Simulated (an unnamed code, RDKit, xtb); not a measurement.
# Which structure has the formula C2H4Al2F?

Given the formula C2H4Al2F (odd number of electrons) and nothing else, which arrangement of the atoms is the most stable in the gas at 298.15 K, and what are its properties?

Plan: many cheap relaxations first (GFN2-xTB), then density-functional screening, relaxation at r2SCAN-D4/def2-SVP, vibrations and a final energy. The numbers are computed, not measured.

5 further runs of the same task are left out: 5 set aside as unsound or not needed.

## (1) Drawing up candidates

A program enumerates the bonding patterns with one Lewis structure each (two rings at most, one unusual centre or charged pair), with their diastereomers. O–O, O–halogen and N–halogen bonds and N–N–N chains are not drawn. That gives 86 candidates.

c010 F[CH][Al]1[CH2][AlH]1; c037 [F][Al][C@@H]1[CH2][AlH]1; c052 F/C=[C]\[AlH][AlH2]; c058 FC[C]1[AlH][AlH]1; c062 F/[C]([AlH2])=[CH]/[AlH]; c070 [F][AlH]/[CH]=[CH]\[AlH]; c078 FC=[C]([AlH])[AlH2]; c080 [F][AlH]/[C]=[CH]\[AlH2]; c085 F[C@H]1[Al][C@@H]1[AlH2]; c086 C=[C]([AlH2])[Al][F]; c106 F[C]1[AlH][CH2][AlH]1; c109 F/[C]([AlH2])=[C]/[AlH2]; c122 F[C]=[C]([AlH2])[AlH2]; c129 FC[CH]1[Al][AlH]1; c161 [F][Al]1[CH2][CH][AlH]1; c198 F[C@@H]1[AlH][C@@H]1[AlH]; c201 [F][Al]1[CH2][CH2][Al]1; c205 F[C@@H]1[CH][Al]1[AlH2]; c206 F[C@@H]1[CH2][Al][AlH]1; c214 F/[C]([AlH])=[CH]\[AlH2]; c242 [F][Al]/[CH]=[CH]\[AlH2]; c247 [CH]=[CH][AlH][AlH][F]; c248 [F][Al]1[CH][AlH][CH2]1; c266 F[C@]1([AlH])[CH2][AlH]1; c281 [CH2][C@@H]1[AlH][Al]1[F]; c294 F[C@@H]1[Al][C@@H]1[AlH2]; c295 C=[C](F)[Al][AlH2]; c327 F/C=[CH]/[AlH][AlH]; c331 F[C]1[AlH][C@@H]1[AlH2]; c338 F[C]1[CH2][AlH][AlH]1; c350 F/C=[CH]\[AlH][AlH]; c367 [F][AlH]/[C]=[CH]/[AlH2]; c382 F[CH]1[AlH][CH][AlH]1; c444 [CH2][Al]1[CH2][Al]1[F]; c445 [F][AlH][C]1[CH2][AlH]1; c467 F/C=[CH]/[Al][AlH2]; c478 C=[C](F)[AlH][AlH]; c485 C[C]1[AlH][Al]1[F]; c510 F[CH][CH]1[AlH][AlH]1; c525 [F][Al]1[CH2][C@@H]1[AlH]; and 46 more.

Candidates are built by distance geometry, with a force field where one applies, in up to four conformers (letters a to d). 6 starts with atoms placed at random are added, to find patterns that the rules miss.

## (2) Cheap relaxation of all starts

All 213 starts are relaxed the same way. One of them, c037b (enumerated, embedded by distance geometry and UFF), in full:

Input file start.xyz:

```xyz
9
c037b
C     -0.720493    -0.134957    -0.546953
C      0.167309     0.802340     0.299226
Al     0.237967    -1.485438    -1.661814
Al    -0.646662    -0.549020     1.398819
F      2.051113    -1.470864    -1.679365
H     -1.663971     0.309269    -0.893037
H      1.247096     0.680310     0.021594
H     -0.271482     1.874712     0.333516
H     -1.485571    -0.814223     2.750528
```

Launch:

```console
$ xtb start.xyz --gfn 2 --opt --uhf 1
```

Log, shortened:

```text
* xtb version 6.7.1
[...]
          :  # basis functions                  36          :
[...]
          :  # electrons                        25          :
[...]
          :  Hamiltonian                  GFN2-xTB          :
[...]
          :  net charge                          0          :
          :  unpaired electrons                  1          :
[...]
   *** convergence criteria satisfied after 21 iterations ***
[...]
   *** GEOMETRY OPTIMIZATION CONVERGED AFTER 32 ITERATIONS ***
[...]
   *** convergence criteria satisfied after 3 iterations ***
[...]
         ::                     SUMMARY                     ::
         :::::::::::::::::::::::::::::::::::::::::::::::::::::
         :: total energy             -13.143225367627 Eh    ::
         :: gradient norm              0.000753940305 Eh/a0 ::
         :: HOMO-LUMO gap              1.550963798509 eV    ::
         ::.................................................::
         :: SCC energy               -13.250896064273 Eh    ::
         :: -> isotropic ES            0.036615396238 Eh    ::
         :: -> anisotropic ES          0.005756743870 Eh    ::
         :: -> anisotropic XC         -0.004806634595 Eh    ::
         :: -> dispersion             -0.004487542000 Eh    ::
         :: repulsion energy           0.107670696645 Eh    ::
         :: add. restraining           0.000000000000 Eh    ::
         :: total charge              -0.000000000000 e     ::
         :::::::::::::::::::::::::::::::::::::::::::::::::::::
[...]
        13        1.0000           -0.3030454              -8.2463 (HOMO)
        14                         -0.2460486              -6.6953 (LUMO)
[...]
          | TOTAL ENERGY              -13.143225367627 Eh   |
          | GRADIENT NORM               0.000753940305 Eh/α |
          | HOMO-LUMO GAP               1.550963798509 eV   |
           -------------------------------------------------
[...]
```

## (3) The minima found

213 of the 213 relaxations converged; 105 ended on a minimum already found. 108 distinct structures remain, the lowest 22 here:

| label | start | SMILES after | spin | energy (kcal/mol) | note |
| --- | --- | --- | --- | --- | --- |
| c078c | drawn | [CH][C]1[AlH][AlH2]1[F] ‡ | doublet | 0.0 | bonds changed |
| c214a | drawn | [CH][C]1[AlH]2[F][AlH2]12 ‡ | doublet | 1.5 | bonds changed |
| c242c | drawn | [F][Al]1[CH][CH][AlH2]1 ‡ | doublet | 2.6 | bonds changed |
| c568a | drawn | [CH][C]1[AlH2][AlH]1[F] ‡ | doublet | 3.6 | bonds changed |
| c331b | drawn | [C]1[CH][AlH2]2[F][AlH]12 ‡ | doublet | 3.8 | bonds changed |
| c695a | drawn | [F][AlH][C]1[CH][AlH2]1 ‡ | doublet | 4.6 | bonds changed |
| c294b | drawn | [CH]1[CH][AlH2]2[F][Al]12 ‡ | doublet | 4.7 | bonds changed |
| c751a | drawn | [F][AlH][C]1[CH][AlH2]1 ‡ | doublet | 5.1 | bonds changed |
| c964c | drawn | [CH2][C]1[AlH2][Al]1[F] ‡ | doublet | 6.3 | bonds changed |
| c955a | drawn | [F][Al]1[CH][CH][AlH2]1 ‡ | doublet | 6.5 | bonds changed |
| c903b | drawn | [CH][C][AlH]1[F][AlH2]1 ‡ | doublet | 7.2 | bonds changed |
| c052a | drawn | [CH][C][AlH][AlH2][F] ‡ | doublet | 7.3 | bonds changed |
| c784a | drawn | [F][AlH]1[CH][CH][AlH]1 ‡ | doublet | 7.5 | bonds changed |
| c592a | drawn | [F][AlH]/[CH]=[C]\[AlH2] | doublet | 8.6 |  |
| c698a | drawn | [CH2][C]1[Al][F][AlH2]1 ‡ | doublet | 8.9 | bonds changed |
| c647a | drawn | [F][AlH]/[CH]=[C]/[AlH2] | doublet | 9.6 |  |
| c592b | drawn | [F][AlH]/[CH]=[C]\[AlH2] | doublet | 9.6 |  |
| c647b | drawn | [F][AlH]/[CH]=[C]/[AlH2] | doublet | 9.6 |  |
| c698b | drawn | [CH2][C]1[Al][AlH2]1[F] ‡ | doublet | 9.7 | bonds changed |
| c080c | drawn | [F][AlH]/[C]=[CH]\[AlH2] | doublet | 11.5 |  |
| c445b | drawn | [CH2][C]1[AlH][AlH]1[F] ‡ | doublet | 12.9 | bonds changed |
| c445a | drawn | [CH2][C]1[AlH][AlH]1[F] ‡ | doublet | 12.9 | bonds changed |

‡ marks the bonded skeleton alone, with all bonds drawn single: no Lewis structure was assigned that passes a check against the bond lengths.

GFN2-xTB has no spin polarisation, so it can't rank spin states and is rough for open shells.

## (4) Second filter: single points

A choice of the minima (the low ones first, few conformers of a pattern, up to a cap) and the lowest that fell apart get a single point at r2SCAN-D4/def2-SVP on the tight-binding geometry, and one at HF/STO-3G for comparison. Within 30 kcal/mol but not screened, among others: c592b, c647b, c698b, c080c, c445b, c445a, c622b, c863b, c086a, c987a and 28 more. The first, c078c:

Input file input.yaml:

```yaml
crystal:
  periodic: [false, false, false]
  atoms:
    - {symbol: C, position_ang: [1.189622, -0.655371, -1.518572]}
    - {symbol: C, position_ang: [0.428473, -0.304558, -0.620201]}
    - {symbol: Al, position_ang: [-0.198995, 1.449045, 0.376855]}
    - {symbol: Al, position_ang: [-0.995259, -0.982549, 0.816834]}
    - {symbol: F, position_ang: [-1.375112, -2.586051, 0.954512]}
    - {symbol: H, position_ang: [1.846578, -0.950840, -2.291841]}
    - {symbol: H, position_ang: [0.184756, 2.995050, 0.233346]}
    - {symbol: H, position_ang: [-2.094297, 0.140939, 0.348245]}
    - {symbol: H, position_ang: [-0.256812, -0.149280, 2.024178]}
basis:
  gaussian: {orbitals: def2-SVP}
magnetization: {spin_polarized: true, initial_magnetization: 1}
hamiltonian: {xc: {name: r2SCAN}, dispersion: d4}
scf: {lower_state_search: "off"}
```

Launch:

```console
$ dft run input.yaml --threads 2 --pin off --max-ram 4350MiB --events-out events.jsonl --progress --plain --runs-dir runs
```

Log, shortened:

```text
Warning: RAYON_NUM_THREADS=2 ignored (pool sized by the plan → 2); use --threads N
Functional definition: r2SCAN
  name "r2SCAN"
[...]
1082 factors; their error is unknown
[...]
mean field -18036.52915480 eV, -662.8302208403 hartree, gradient 4.7e-6 eV, S^2 0.764119; 0 other end points of the search recorded, 0 dependent functions left out
reference -18036.52917326 eV, -662.8302215186 hartree; 26, 25 occupied and 72, 73 virtual orbitals, 1082 factors
Total energy: -18036.57580359 eV, -662.8319351519 hartree
Checks for a lower state left out: stability, starts, cluster_reference, orbital_swaps, neighbouring_geometries, increment
```

Run time: 3.9 s. Hardware: 2 threads of Arm Neoverse V1, shared host.

Relative energies in kcal/mol, each column from its lowest structure that stays in one piece:

| label | SMILES | spin | GFN2-xTB | HF/STO-3G | r2SCAN-D4/def2-SVP |
| --- | --- | --- | --- | --- | --- |
| c294b | [CH]1[CH][AlH2]2[F][Al]12 ‡ | doublet | 4.7 | 0.0 | 0.0 |
| c698a | [CH2][C]1[Al][F][AlH2]1 ‡ | doublet | 8.9 | 9.5 | 1.0 |
| c784a | [F][AlH]1[CH][CH][AlH]1 ‡ | doublet | 7.5 | 56.4 | 14.9 |
| c242c | [F][Al]1[CH][CH][AlH2]1 ‡ | doublet | 2.6 | 48.9 | 17.2 |
| c331b | [C]1[CH][AlH2]2[F][AlH]12 ‡ | doublet | 3.8 | 11.5 | 20.5 |
| c695a | [F][AlH][C]1[CH][AlH2]1 ‡ | doublet | 4.6 | 51.4 | 20.9 |
| c751a | [F][AlH][C]1[CH][AlH2]1 ‡ | doublet | 5.1 | 52.5 | 21.8 |
| c592a | [F][AlH]/[CH]=[C]\[AlH2] | doublet | 8.6 | 33.1 | 24.6 |
| c214a | [CH][C]1[AlH]2[F][AlH2]12 ‡ | doublet | 1.5 | 36.6 | 24.8 |
| c903b | [CH][C][AlH]1[F][AlH2]1 ‡ | doublet | 7.2 | 52.9 | 25.8 |
| c647a | [F][AlH]/[CH]=[C]/[AlH2] | doublet | 9.6 | 32.9 | 26.2 |
| c964c | [CH2][C]1[AlH2][Al]1[F] ‡ | doublet | 6.3 | 77.3 | 26.2 |
| c955a | [F][Al]1[CH][CH][AlH2]1 ‡ | doublet | 6.5 | 71.1 | 29.6 |
| c568a | [CH][C]1[AlH2][AlH]1[F] ‡ | doublet | 3.6 | 81.5 | 31.8 |
| c078c | [CH][C]1[AlH][AlH2]1[F] ‡ | doublet | 0.0 | 105.7 | 38.2 |
| c052a | [CH][C][AlH][AlH2][F] ‡ | doublet | 7.3 | 87.1 | 48.5 |

‡ marks the bonded skeleton alone, with all bonds drawn single: no Lewis structure was assigned that passes a check against the bond lengths.

Measured from c294b, GFN2-xTB misplaces c052a by 46 kcal/mol against r2SCAN-D4/def2-SVP, so minima dropped on its energies alone could hide the lowest isomer.

## (5) A second chance for lost patterns

Some ordinary bonding patterns rearranged or fell apart under GFN2-xTB. Their starts are relaxed at r2SCAN-D4/def2-SVP instead (label ending in r). The first, c010ar:

Input file input.yaml:

```yaml
crystal:
  periodic: [false, false, false]
  atoms:
    - {symbol: C, position_ang: [1.651375, 0.415975, 2.361435]}
    - {symbol: C, position_ang: [1.263855, 0.866835, -1.428242]}
    - {symbol: Al, position_ang: [0.990321, 0.618581, 0.515217]}
    - {symbol: Al, position_ang: [-0.740548, 1.123362, -1.259046]}
    - {symbol: F, position_ang: [0.609168, -0.086602, 3.175243]}
    - {symbol: H, position_ang: [1.982940, 1.459414, 2.698702]}
    - {symbol: H, position_ang: [1.490068, -0.031969, -2.029468]}
    - {symbol: H, position_ang: [1.782574, 1.776925, -1.724859]}
    - {symbol: H, position_ang: [-2.138266, 1.472749, -1.848118]}
basis:
  gaussian: {orbitals: def2-SVP}
total_charge: 0
magnetization: {spin_polarized: true, initial_magnetization: 1}
hamiltonian: {xc: r2scan, dispersion: d4}
relax: {f_tol: 0.01}
```

Launch:

```console
$ dft run input.yaml --threads 2 --pin off --max-ram 4350MiB --events-out events.jsonl --progress --plain --runs-dir runs
```

Log, shortened:

```text
Warning: RAYON_NUM_THREADS=2 ignored (pool sized by the plan → 2); use --threads N
[...]
[... 2 set-up lines as earlier in the session ...]
[...]
1082 factors; their error is unknown
[...]
mean field -18033.81238554 eV, -662.7303814114 hartree, gradient 3.5e-5 eV, S^2 0.969598; 4 other end points of the search recorded, 0 dependent functions left out
[...]
reference -18033.81240145 eV, -662.7303819963 hartree; 26, 25 occupied and 72, 73 virtual orbitals, 1082 factors
[...]
Atom 4 at     0.922662     0.049680     3.378156 Å, force     0.002411     0.002888    -0.006619 eV/Å
Atom 5 at     2.505372     0.909404     2.481814 Å, force     0.001296     0.000527     0.000607 eV/Å
Atom 6 at     1.408084     0.130191    -1.439176 Å, force    -0.001286     0.003209     0.001029 eV/Å
Atom 7 at     1.817941     1.871229    -1.696285 Å, force    -0.000894    -0.001073    -0.000034 eV/Å
Atom 8 at    -1.996400     1.371082    -2.434773 Å, force     0.000162    -0.000379    -0.000325 eV/Å
Dipole moment:     0.214374     0.068504    -0.109244 e Å
```

Run time: 2.8 min. Hardware: 2 threads of Arm Neoverse V1, shared host.

Energies at r2SCAN-D4/def2-SVP after that relaxation, from the lowest structure of the screen (which was not relaxed at this level):

| label | SMILES | spin | energy (kcal/mol) |
| --- | --- | --- | --- |
| c010ar | F[CH][Al]1[CH2][AlH]1 | doublet | 81.3 |
| c037ar | [CH2]1[CH]2[Al][F][AlH]12 ‡ | doublet | -3.9 |
| c062ar | F/[C]([AlH2])=[CH]/[AlH] | doublet | 65.9 |
| c078ar | FC=[C]([AlH])[AlH2] | doublet | 57.8 |
| c085ar | [F][CH][CH]1[Al][AlH2]1 ‡ | doublet | 55.4 |

‡ marks the bonded skeleton alone, with all bonds drawn single: no Lewis structure was assigned that passes a check against the bond lengths.

## (6) Refinement at r2SCAN-D4/def2-SVP

4 candidates are relaxed at r2SCAN-D4/def2-SVP (chosen among the lowest in one piece). The first, c037ar:

Input file input.yaml:

```yaml
crystal:
  periodic: [false, false, false]
  atoms:
    - {symbol: C, position_ang: [0.279403, 1.471130, 0.448769]}
    - {symbol: C, position_ang: [-0.223631, 0.160415, -0.081853]}
    - {symbol: Al, position_ang: [-1.062209, 2.883181, 0.985580]}
    - {symbol: Al, position_ang: [-0.463357, 0.297741, 1.887717]}
    - {symbol: F, position_ang: [-1.920649, 1.360372, 1.937559]}
    - {symbol: H, position_ang: [1.331287, 1.702153, 0.224894]}
    - {symbol: H, position_ang: [0.463723, -0.458627, -0.671815]}
    - {symbol: H, position_ang: [-1.246498, 0.120697, -0.491791]}
    - {symbol: H, position_ang: [-0.052720, -0.351989, 3.256468]}
basis:
  gaussian: {orbitals: def2-SVP}
magnetization: {spin_polarized: true, initial_magnetization: 1}
hamiltonian: {xc: {name: r2SCAN}, dispersion: d4}
relax: {f_tol: 0.003}
```

Launch:

```console
$ dft run input.yaml --threads 2 --pin off --max-ram 4350MiB --events-out events.jsonl --progress --plain --runs-dir runs
```

Log, shortened:

```text
Warning: RAYON_NUM_THREADS=2 ignored (pool sized by the plan → 2); use --threads N
[...]
[... 2 set-up lines as earlier in the session ...]
[...]
1082 factors; their error is unknown
[...]
mean field -18038.35568672 eV, -662.8973446505 hartree, gradient 5.6e-5 eV, S^2 0.787210; 3 other end points of the search recorded, 0 dependent functions left out
[...]
reference -18038.35570305 eV, -662.8973452503 hartree; 26, 25 occupied and 72, 73 virtual orbitals, 1082 factors
[...]
Atom 4 at    -1.920930     1.360419     1.938017 Å, force     0.000681     0.001390    -0.000539 eV/Å
Atom 5 at     1.331344     1.701788     0.223960 Å, force    -0.000263    -0.000147     0.000546 eV/Å
Atom 6 at     0.463995    -0.458266    -0.671940 Å, force     0.000048     0.000559    -0.000019 eV/Å
Atom 7 at    -1.246212     0.120849    -0.491716 Å, force     0.000369    -0.000320     0.000236 eV/Å
Atom 8 at    -0.053250    -0.352343     3.256581 Å, force    -0.000595    -0.000613    -0.000134 eV/Å
Dipole moment:     0.119714    -0.263469    -0.054986 e Å
```

It took 27 s on 2 threads of Arm Neoverse V1, shared host.

After the run. Bond lengths: C1–C2 1.501 Å, C1–Al3 2.020 Å, C1–Al4 2.000 Å, C2–Al4 1.989 Å, Al3–F5 1.991 Å, Al4–F5 1.804 Å, C1–H6 1.100 Å, C2–H7 1.097 Å, C2–H8 1.103 Å, Al4–H9 1.570 Å. Some angles: C1–C2–Al4 68.3°, C2–C1–Al3 118.8°, C2–C1–Al4 67.5°, Al3–C1–Al4 88.4°, C1–Al3–F5 83.1°, C1–Al4–C2 44.2°, C1–Al4–F5 88.6°, C2–Al4–F5 99.5°, Al3–F5–Al4 95.1°, C1–C2–H7 118.2°.

## (7) The relaxed candidates

| label | spin | r2SCAN-D4/def2-SVP (kcal/mol) | r2SCAN-D4/def2-SVP, relaxed (kcal/mol) | time | note |
| --- | --- | --- | --- | --- | --- |
| c294b | doublet | 0.0 | 0.0 | 92 s | rearranged to [CH]1[CH][AlH2][F][Al]1 ‡ |
| c698a | doublet | 1.0 | 2.7 | 90 s |  |
| c037ar | doublet | -3.9 | 3.6 | 27 s |  |
| c784a | doublet | 14.9 | 16.1 | 3.2 min |  |

‡ marks the bonded skeleton alone, with all bonds drawn single: no Lewis structure was assigned that passes a check against the bond lengths.

c294b: Bond lengths: C1–C2 1.358 Å, C1–Al3 1.950 Å, C2–Al4 2.011 Å, Al3–F5 1.783 Å, Al4–F5 1.923 Å, C1–H6 1.100 Å, C2–H7 1.108 Å, Al4–H8 1.595 Å, Al4–H9 1.595 Å. Some angles: C1–C2–Al4 123.3°, C2–C1–Al3 110.0°, C1–Al3–F5 100.8°, C2–Al4–F5 90.3°, Al3–F5–Al4 115.5°, C1–C2–H7 115.5°, Al4–C2–H7 121.2°, C2–C1–H6 123.8°, Al3–C1–H6 126.2°, C2–Al4–H8 115.4°.

c698a: Bond lengths: C1–C2 1.339 Å, C1–Al3 2.025 Å, C1–Al4 1.995 Å, Al3–F5 1.919 Å, Al4–F5 1.820 Å, Al3–H6 1.592 Å, Al3–H7 1.592 Å, C2–H8 1.103 Å, C2–H9 1.101 Å. Some angles: C2–C1–Al3 139.8°, C2–C1–Al4 130.3°, Al3–C1–Al4 89.9°, C1–Al3–F5 83.9°, C1–Al4–F5 87.3°, Al3–F5–Al4 98.8°, C1–C2–H8 121.5°, C1–C2–H9 124.3°, C1–Al3–H6 115.0°, C1–Al3–H7 115.1°.

c037ar: Bond lengths: C1–C2 1.501 Å, C1–Al3 2.020 Å, C1–Al4 2.000 Å, C2–Al4 1.989 Å, Al3–F5 1.991 Å, Al4–F5 1.804 Å, C1–H6 1.100 Å, C2–H7 1.097 Å, C2–H8 1.103 Å, Al4–H9 1.570 Å. Some angles: C1–C2–Al4 68.3°, C2–C1–Al3 118.8°, C2–C1–Al4 67.5°, Al3–C1–Al4 88.4°, C1–Al3–F5 83.1°, C1–Al4–C2 44.2°, C1–Al4–F5 88.6°, C2–Al4–F5 99.5°, Al3–F5–Al4 95.1°, C1–C2–H7 118.2°.

c784a: Bond lengths: C1–C2 1.364 Å, C2–Al3 1.898 Å, C1–Al4 2.025 Å, Al3–Al4 2.699 Å, Al4–F5 1.676 Å, C1–H6 1.112 Å, C2–H7 1.097 Å, Al3–H8 1.592 Å, Al4–H9 1.580 Å. Some angles: C1–C2–Al3 86.2°, C2–C1–Al4 127.1°, C2–Al3–Al4 81.0°, C1–Al4–Al3 55.0°, C1–Al4–F5 115.6°, Al3–Al4–F5 116.5°, C1–C2–H7 122.8°, Al3–C2–H7 146.0°, C2–C1–H6 120.9°, Al4–C1–H6 111.1°.

## (8) Are they minima? Harmonic frequencies

The lowest few in one piece go on as finalists (c784a drops out). Harmonic vibrations at r2SCAN-D4/def2-SVP test each finalist and give the zero-point energy and the thermal terms. The first, c294b:

Input file input.yaml:

```yaml
crystal:
  periodic: [false, false, false]
  atoms:
    - {symbol: C, position_ang: [-0.435177, -0.202452, -0.359300]}
    - {symbol: C, position_ang: [-1.040280, 0.086390, 0.821884]}
    - {symbol: Al, position_ang: [1.070685, 1.002454, -0.650895]}
    - {symbol: Al, position_ang: [-0.424426, 1.556898, 2.048283]}
    - {symbol: F, position_ang: [0.991520, 2.000193, 0.824394]}
    - {symbol: H, position_ang: [-0.765638, -1.004749, -1.035581]}
    - {symbol: H, position_ang: [-1.912279, -0.547715, 1.078390]}
    - {symbol: H, position_ang: [-1.338607, 2.863665, 2.063709]}
    - {symbol: H, position_ang: [0.342577, 1.077045, 3.361710]}
basis:
  gaussian:
    orbitals: def2-SVP
magnetization:
  spin_polarized: true
  initial_magnetization: 1
hamiltonian:
  xc: r2scan
  dispersion: d4
scf:
  lower_state_search: "off"
phonons: {}
```

Launch:

```console
$ dft run input.yaml --threads 2 --pin off --max-ram 4350MiB --events-out events.jsonl --progress --plain --runs-dir runs
```

Log, shortened:

```text
Warning: RAYON_NUM_THREADS=2 ignored (pool sized by the plan → 2); use --threads N
[... 2 set-up lines as earlier in the session ...]
[...]
1082 factors; their error is unknown
[...]
mean field -18038.50754306 eV, -662.9029252677 hartree, gradient 2.8e-6 eV, S^2 0.756094; 0 other end points of the search recorded, 0 dependent functions left out
[...]
reference -18038.50755973 eV, -662.9029258807 hartree; 26, 25 occupied and 72, 73 virtual orbitals, 1082 factors
[...]
Atom 7 at    -1.338607     2.863665     2.063709 Å, force    -0.000031     0.000313    -0.000154 eV/Å
Atom 8 at     0.342577     1.077045     3.361710 Å, force     0.000332    -0.000023    -0.000040 eV/Å
Dipole moment:     0.260151    -0.238070    -0.664513 e Å
Vibrations: 113.98 207.05 288.44 344.98 414.33 435.81 483.18 545.38 566.34 647.13 656.59 716.71 765.21 996.22 1051.00 1236.51 1487.68 1899.87 1903.46 3025.63 3112.95 cm⁻¹, zero-point energy 1.295539 eV
Checks for a lower state left out: stability, starts, cluster_reference, orbital_swaps, neighbouring_geometries, increment
```

Run time: 3 min. Hardware: 2 threads of Arm Neoverse V1, shared host.

## (9) Zero-point energy and free-energy terms

At 298.15 K and 1 atm, ideal gas, rigid rotor and harmonic oscillator:

| label | SMILES | spin | point group | lowest mode (cm⁻¹) | zero-point (kcal/mol) | G − E (kcal/mol) |
| --- | --- | --- | --- | --- | --- | --- |
| c294b | [CH]1[CH][AlH2][F][Al]1 ‡ | doublet | Cs | 114 | 29.9 | 10.5 |
| c698a | [CH2][C]1[Al][F][AlH2]1 ‡ | doublet | Cs | 94 | 29.6 | 10.0 |
| c037ar | [CH2]1[CH]2[Al][F][AlH]12 ‡ | doublet | C1 | 169 | 31.8 | 12.2 |

Chiral structures get −RT ln 2 for their mirror image.

‡ marks the bonded skeleton alone, with all bonds drawn single: no Lewis structure was assigned that passes a check against the bond lengths.

## (10) Energies at the top level

Single points at CCSD(T)/def2-SVP + MP2/def2-TZVPP - MP2/def2-SVP on the refined geometries decide the order.

c294b, CCSD(T)/def2-SVP:

Edit input.yaml of step 8 so:

```diff
@@ -15,2 +15,5 @@
     orbitals: def2-SVP
+correlation:
+  method: ccsd_t
+  frozen_orbitals: {F: 1, C: 1, Al: 5, H: 0}
 magnetization:
@@ -18,7 +21,3 @@
   initial_magnetization: 1
-hamiltonian:
-  xc: r2scan
-  dispersion: d4
 scf:
-  lower_state_search: "off"
-phonons: {}
+  omitted_lower_state_checks: [cluster_reference]
```

Launch:

```console
$ dft run input.yaml --threads 2 --pin off --max-ram 4350MiB --events-out events.jsonl --progress --plain --runs-dir runs
```

Log, shortened:

```text
Warning: RAYON_NUM_THREADS=2 ignored (pool sized by the plan → 2); use --threads N
Functional definition: HF
  name "HF"
[...]
943 factors; integrals over basis functions are off by at most 1.1e-3 eV
[...]
mean field -17988.92579557 eV, -661.0808296553 hartree, gradient 2.3e-6 eV, S^2 0.798775; 3 other end points of the search recorded, 0 dependent functions left out
13 core orbitals not correlated: weight in the atoms' cores, before any rotation towards them, 1.000 or more for the frozen orbitals, at most 0.000 for the correlated occupied ones
reference -17988.92579557 eV, -661.0808296553 hartree; 13, 12 occupied and 72, 73 virtual orbitals, 943 factors
second order -15.01557013 eV of doubles, -0.00000000 eV of singles
cycle   1  -15.55728805 eV  change   -5.4e-1 eV  update   1.1e-1
[...]
cycle  12  -16.18288709 eV  change   -1.7e-6 eV  update   1.5e-5
perturbative correction -0.49773907 eV, -0.0182915733 hartree
Total energy: -18005.60642173 eV, -661.6938313600 hartree
Checks for a lower state left out: cluster_reference
```

It took 18 s on 2 threads of Arm Neoverse V1, shared host; peak memory 0.7 GiB.

[end of part 1 of 2]
